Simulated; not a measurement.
# In2BiN (ordered alloy on zincblende lattice): testing the settings of optics runs

Which of these optics inputs for In2BiN (ordered alloy on zincblende lattice) end well? Each is run as it stands.

Computed with an electronic-structure code (plane waves, PAW; the settings change from run to run, as each input shows, unless a step's input says otherwise).

## Step 1: The system as given

It takes space group P-4m2 (No. 115, tetragonal). Conventional cell: a = 3.425 Å, b = 3.425 Å, c = 8.224 Å, α = 90.00°, β = 90.00°, γ = 90.00°. N (site symmetry -4m2) has 4 In at 2.17 Å as nearest neighbours. Around In (site symmetry 2mm) lie 2 N at 2.17 Å. Around Bi (site symmetry -4m2) lie 4 In at 3.26 Å and 4 Bi at 3.43 Å.

Structure file:

```
CELL_PARAMETERS angstrom
3.42501 0.00000 0.00000
0.00000 3.42501 0.00000
0.00000 0.00000 8.22439
ATOMIC_POSITIONS crystal
N 0.00000 0.00000 0.00000
In 0.00000 0.50000 0.83745
Bi 0.50000 0.50000 0.50000
In 0.50000 0.00000 0.16255
```

The cell was relaxed beforehand with r2SCAN; those runs aren't shown. No run includes spin-orbit coupling, which matters for Bi, In.

For scale, an earlier run with the standard settings (PBE, 6×6×2, gaussian width 0.1 eV, scissors 0 eV) gave tallest peak of ε₂: 67.1 at 0.45 eV.

## Step 2: Input 1

input.yaml reads:

```yaml
crystal:
  lattice:
    - [3.4250084741, 0.0, 0.0]
    - [0.0, 3.4250084741, 0.0]
    - [0.0, 0.0, 8.2243889584]
  atoms:
    - { symbol: "N", position: [0.0, 0.0, 0.0] }
    - { symbol: In, position: [0.0, 0.5, 0.8374529395] }
    - { symbol: Bi, position: [0.5, 0.5, 0.5] }
    - { symbol: In, position: [0.5, 0.0, 0.1625470605] }
kpoints:
  mp_grid: { grid: [4, 4, 2] }
hamiltonian:
  xc: pbe
scf:
  occupations: { method: fermi_dirac, width: 0.02 }
output:
  optics:
    e_range: [0.5, 15]
    de: 0.05
    sigma: 0.4
    scissors: 0
    scheme: gaussian
    drude_damping: 0.02
    bands: { spectra_wanted_up_to: 15 }
```

Command:

```bash
$ dft run input.yaml --threads 4 --pin off --max-ram 3686MiB --backend cpu --events-out ev --progress --plain --runs-dir out
```

Standard output:

```text
Warning: RAYON_NUM_THREADS=4 ignored (pool sized by the plan → 4); use --threads N
Engine: dft, aarch64-unknown-linux-gnu
Pseudopotentials: kind: paw
Pseudopotential: N, paw, valence charge 5, recommended cutoff 420 eV (normal), N.paw
Pseudopotential: In, paw, valence charge 13, recommended cutoff 420 eV (normal), In.paw
Pseudopotential: Bi, paw, valence charge 15, recommended cutoff 420 eV (normal), Bi.paw
Functional definition: PBE
  parameter kappa = 0.804
  parameter beta = 0.06672455060314922
  exchange = pbe_x(kappa = kappa, mu = beta*pi^2/3)
  correlation = pbe_c(beta = beta)
Crystal: 4 atoms, lattice volume = 96.478 Å³
Basis set: ecut = 420 eV, 1871 PW (Γ)
Bands: 28, of which v1, the nominal top of the filled ones, is band 23 counted from 1 (22 counted from 0)
Symmetry: 8 space group operations
Space group: P-4m2 (ITA 115), of the structure as read, at distance tolerance 4.6e-5 Å
k-points: 12 of 32
Non-local potential: N, projectors of the file, l = 0: 2, l = 1: 2, l = 2: 1
Non-local potential: In, projectors of the file, l = 0: 2, l = 1: 2, l = 2: 2, l = 3: 2
Non-local potential: Bi, projectors of the file, l = 0: 2, l = 1: 2, l = 2: 2, l = 3: 2
PAW form: soft (Blöchl's): semilocal exchange-correlation on the pseudo side does not see the compensation charge
PAW one-centre angular grid: N, 110 points (default); XC on 64 Gauss nodes
PAW one-centre angular grid: In, 590 points (default); XC on 64 Gauss nodes
PAW one-centre angular grid: Bi, 590 points (default); XC on 64 Gauss nodes
Initial density: superposition of atomic densities (neutral atoms: chi_scale 0, normalization atom), corrected by the library's trained network
Initial wavefunctions: pseudopotential atomic-orbital guess
Functional: x = pbe(κ = 0.804, μ = 0.2195149727645171), c = pbe(β = 0.06672455060314922)
SCF iter   1: F=—  HF=-23975.003967 eV  |F-HF|=—  |Δ(HF+E_count)|=         —  Δρ=7.19e-3  dr2=2.75e-1  ethr=1.77e-3  ⟨swp⟩=6.7  Hψ=1652  notcnv=0
preconditioner: auto → Resta (q_TF=auto, 2.411 Å⁻¹)  ε∞=3.5  [insulator: Δε(μ)=0.052 eV  Ē_g=16.064 eV  σ=0.020 eV  W_gap=0.54  n_scr=26 (ndim 8)  ℏωp=25.6 eV  f_vac=0.000  D(μ)=4.98/eV (n_scr^D=56)  ε∞_Penn≈3.5]
SCF iter   2: F=—  HF=-23974.981373 eV  |F-HF|=—  |Δ(HF+E_count)|=   2.26e-2  Δρ=2.15e-3  dr2=5.74e-3  ethr=5.99e-4  ⟨swp⟩=1.2  Hψ=441  notcnv=0  defer=1
SCF iter   3: F=—  HF=-23974.981247 eV  |F-HF|=—  |Δ(HF+E_count)|=   1.26e-4  Δρ=1.08e-3  dr2=1.40e-3  ethr=1.25e-5  ⟨swp⟩=2.0  Hψ=379  notcnv=0  defer=8
SCF iter   4: F=—  HF=-23974.981402 eV  |F-HF|=—  |Δ(HF+E_count)|=   1.55e-4  Δρ=1.98e-4  dr2=7.44e-5  ethr=3.04e-6  ⟨swp⟩=2.0  Hψ=397  notcnv=0  defer=8
SCF iter   5: F=—  HF=-23974.981418 eV  |F-HF|=—  |Δ(HF+E_count)|=   1.51e-5  Δρ=5.46e-5  dr2=4.37e-6  ethr=1.62e-7  ⟨swp⟩=2.2  Hψ=417  notcnv=0  defer=8
SCF iter   6: F=—  HF=-23974.981414 eV  |F-HF|=—  |Δ(HF+E_count)|=   3.34e-6  Δρ=1.28e-5  dr2=1.59e-7  ethr=9.49e-9  ⟨swp⟩=3.0  Hψ=554  notcnv=0  defer=8
SCF iter   7: F=—  HF=-23974.981414 eV  |F-HF|=—  |Δ(HF+E_count)|=   1.21e-8  Δρ=3.76e-6  dr2=1.38e-8  ethr=3.46e-10  ⟨swp⟩=2.0  Hψ=543  notcnv=0  defer=8
SCF iter   8: F=—  HF=-23974.981414 eV  |F-HF|=—  |Δ(HF+E_count)|=   5.89e-9  Δρ=6.34e-7  dr2=4.87e-10  ethr=3.00e-11  ⟨swp⟩=3.0  Hψ=649  notcnv=0  defer=8
SCF iter   9: F=—  HF=-23974.981414 eV  |F-HF|=—  |Δ(HF+E_count)|=  1.53e-10  Δρ=1.43e-7  dr2=2.51e-11  ethr=1.06e-12  ⟨swp⟩=2.7  Hψ=566  notcnv=0  defer=8
SCF iter  10: F=-23974.981414 eV  HF=-23974.981414 eV  |F-HF|=0.00e0  |Δ(HF+E_count)|=  1.46e-11  Δρ=3.64e-8  dr2=1.23e-12  ethr=1.00e-12  ⟨swp⟩=5.2  Hψ=794  notcnv=0
SCF 1 converged in 10 iterations: F = -23974.981414 eV  dr2 = 1.23e-12
NSCF: frozen V_eff on 12 k-points
Optics k sum: 0 of 12 k-points
[...]
output.optics: what the bands over the 64 summed would add to eps1, eps2 and the energy-loss function is held between a lower and an upper bound (10 Lanczos steps). eps1, eps2 and their loss function (loss_summed_bands) are given on every row as the summed bands alone make them. Along an axis, on a row where the two bounds hold the loss function to about 1 % of the greater of itself and 0.5 % of |1/eps|, its cell (loss_completed) is given, with the completed eps1 and eps2 that it is formed of (a cell that is left empty reads nan in the table and null in the record). The two bounds hold it so along every axis on all 291 rows up to 15.000 eV. The run works to bound the rows up to 15.000 eV and no higher ones: a peak of the loss function over that energy may be left empty with no warning. To have the run work for it, set output.optics.bands.spectra_wanted_up_to to a higher energy. perfect_screening_sum, loss_f_sum_n_eff and, beside carriers, perfect_screening_limit are those of loss_summed_bands: over the bounded function the two sums would run over rows that are not all bounded, and lack what the bands left out lay past the top of the energy grid. Bounded is said of the bands left out alone, which are those that the basis at basis.ecutwfc holds: it says nothing of that cutoff, of the k-point mesh, of what the sum inside its cells errs by (eps2_relative_error), of the factors of all_electron_strengths, nor of how far the SCF is converged. The bands left out are taken at the k-points, and what their mean over the points' cells stands off that by is in neither bound: the run's estimate of it, which the test of a row counts in, is 0.46 % of |eps| at the most among the values given; where the mean stood off by over 0.5 % the points' spread read 0.1 to 3 times that
SCF converged after 10 iterations
Free energy (F): -23974.981414 eV
Harris-Foulkes:  -23974.981414 eV  (|F-HF|=0.00e0)
Internal energy: -23974.972636 eV  (E = F + TS)
E sigma→0 (E₀):  -23974.977025 eV
Entropy (-TS):   -0.008779 eV (-2.195 meV/atom)
Fermi energy:    9.581753 eV
--- Per-component energies (eV) ---
  E_band       = -163.917255
  E_kinetic    = 915.395744
  E_local      = -4101.264586  (includes V_loc(G=0)·N_el)
  E_nonlocal   = 1340.990475
  E_hartree    = 1504.963693
  E_xc         = -641.016615
  E_vxc        = -417.882586  (∫ρ·V_xc dr)
  E_paw        = -19099.669741  (= ΣΔE_a)
  E_vpaw       = -911.083404  (= ΣTr[D̂ρ^β])
  E_aug_tail   = -0.000298  (compensation charges beyond the density's cutoff)
  E_ewald      = -3894.371308
  E_smearing   = -0.008779  (= −TS)
  E_closure    = 0.000000  (closes the sum)
  Σ components = -23974.981414   (vs F -23974.981414, Δ=0.00e0)
--- Band table (eV; the first three rows and the last of 12) ---
  k-point 0: bands = ["-13.2083", "-13.1609", "-13.0709", "-13.0709", "-13.0123", "-6.3121", "-5.1397", "-4.9398", "-4.9398", "-4.9315", "-4.8615", "-4.7625", "-4.7625", "-4.7610", "-4.7279", "-4.2139", "-2.3395", "2.3465", "5.9222", "6.9440", "7.3423", "7.3423", "11.7561", "12.4896", "12.4896", "12.6504", "16.2232", "16.2680"]
  k-point 1: bands = ["-13.2083", "-13.1609", "-13.0709", "-13.0709", "-13.0123", "-6.3112", "-5.1400", "-4.9472", "-4.9379", "-4.9379", "-4.8422", "-4.7646", "-4.7646", "-4.7611", "-4.7278", "-4.1929", "-2.4321", "3.3422", "3.8910", "7.3508", "7.3508", "9.1895", "9.7059", "12.3917", "12.3917", "14.4814", "15.4223", "16.5437"]
  k-point 2: bands = ["-13.1765", "-13.1034", "-13.1002", "-13.0686", "-13.0369", "-6.3373", "-5.0624", "-5.0175", "-4.9299", "-4.8815", "-4.8351", "-4.8201", "-4.7908", "-4.7633", "-4.7504", "-3.6644", "-1.7382", "2.9792", "4.6659", "6.9957", "7.2293", "7.5510", "8.8493", "11.8444", "12.6574", "13.1066", "13.3877", "14.4218"]
  k-point 11: bands = ["-13.1232", "-13.1232", "-13.1221", "-13.0664", "-12.9383", "-6.4416", "-4.9960", "-4.9875", "-4.9875", "-4.8492", "-4.8461", "-4.7801", "-4.7801", "-4.6353", "-4.6353", "-2.4208", "0.5853", "4.4287", "4.4287", "5.7836", "6.8477", "6.8477", "7.6827", "10.8742", "10.8742", "11.1751", "11.7242", "12.4814"]
```

It took 43 s on 4 threads of Arm Neoverse V1, shared host; peak memory 0.66 GiB.

optics.tsv begins:

```
# eps2_relative_error = 0.0032
# drude_weight_relative_error = 0.1217
# drude_damping_ev = 2e-2
# drude_plasma_energy_squared_ev2(xx yy zz xy xz yz) = 26.858817 26.858817 16.210032 0.000000 -0.000000 0.000000
# drude_plasma_energy_ev(xx yy zz) = 5.182549 5.182549 4.026168
# f_sum_n_eff(xx yy zz) = 29.865603 29.865603 29.959327 of n_electrons = 46.000000
# n_bands = 64
# n_bands_set_by = photon_energy
# valid_up_to_ev = 24.270341
```

The dielectric function from optics.tsv (yy equals xx), one row in 7:

```tsv
E (eV)	ε₂ xx	ε₂ zz	ε₁ xx	ε₁ zz
0.50	56.44	37.16	-64.30	-31.65
0.85	50.86	27.48	-31.68	-0.97
1.20	28.04	26.79	-30.43	4.73
1.55	11.29	23.67	-19.45	2.66
1.90	6.66	20.17	-8.93	3.60
2.25	7.23	20.56	-3.68	3.82
2.60	7.87	21.07	-2.30	2.36
2.95	7.65	22.89	-2.02	-1.28
3.30	6.72	20.24	-2.02	-8.03
3.65	5.70	13.94	-1.21	-10.48
4.00	5.70	9.34	-0.34	-9.54
4.35	5.93	6.73	-0.30	-8.10
4.70	5.90	4.95	-0.41	-6.73
5.05	5.93	3.97	-0.74	-5.49
5.40	5.70	3.25	-1.29	-4.63
5.75	5.17	2.79	-1.84	-3.79
6.10	4.28	2.59	-2.19	-3.31
6.45	3.32	2.18	-1.93	-3.01
6.80	2.98	1.80	-1.32	-2.56
7.15	3.09	1.55	-1.12	-2.13
7.50	3.00	1.41	-1.33	-1.74
7.85	2.58	1.34	-1.48	-1.43
8.20	2.12	1.31	-1.33	-1.19
8.55	1.91	1.30	-1.05	-1.05
8.90	1.84	1.25	-0.93	-0.98
9.25	1.71	1.10	-0.89	-0.93
9.60	1.54	0.92	-0.82	-0.78
9.95	1.40	0.83	-0.73	-0.55
10.30	1.29	0.88	-0.66	-0.36
10.65	1.15	0.95	-0.57	-0.33
11.00	1.08	0.89	-0.49	-0.39
11.35	0.98	0.71	-0.45	-0.36
11.70	0.85	0.57	-0.37	-0.18
12.05	0.75	0.57	-0.26	0.02
12.40	0.69	0.66	-0.17	0.13
12.75	0.63	0.76	-0.07	0.14
13.10	0.61	0.79	0.03	0.04
13.45	0.59	0.66	0.09	-0.04
13.80	0.55	0.48	0.17	0.02
14.15	0.57	0.41	0.28	0.18
14.50	0.67	0.44	0.30	0.28
14.85	0.65	0.47	0.19	0.30
```

Tallest peaks of ε₂ (mean of the periodic axes): 12.7 at 2.95 eV. At the low end of the range, 0.50 eV, ε₂ stands higher still (50.0). The bands are partly filled, so the low end hangs on the mesh and the damping.

(Continued in part 2 of 2.)
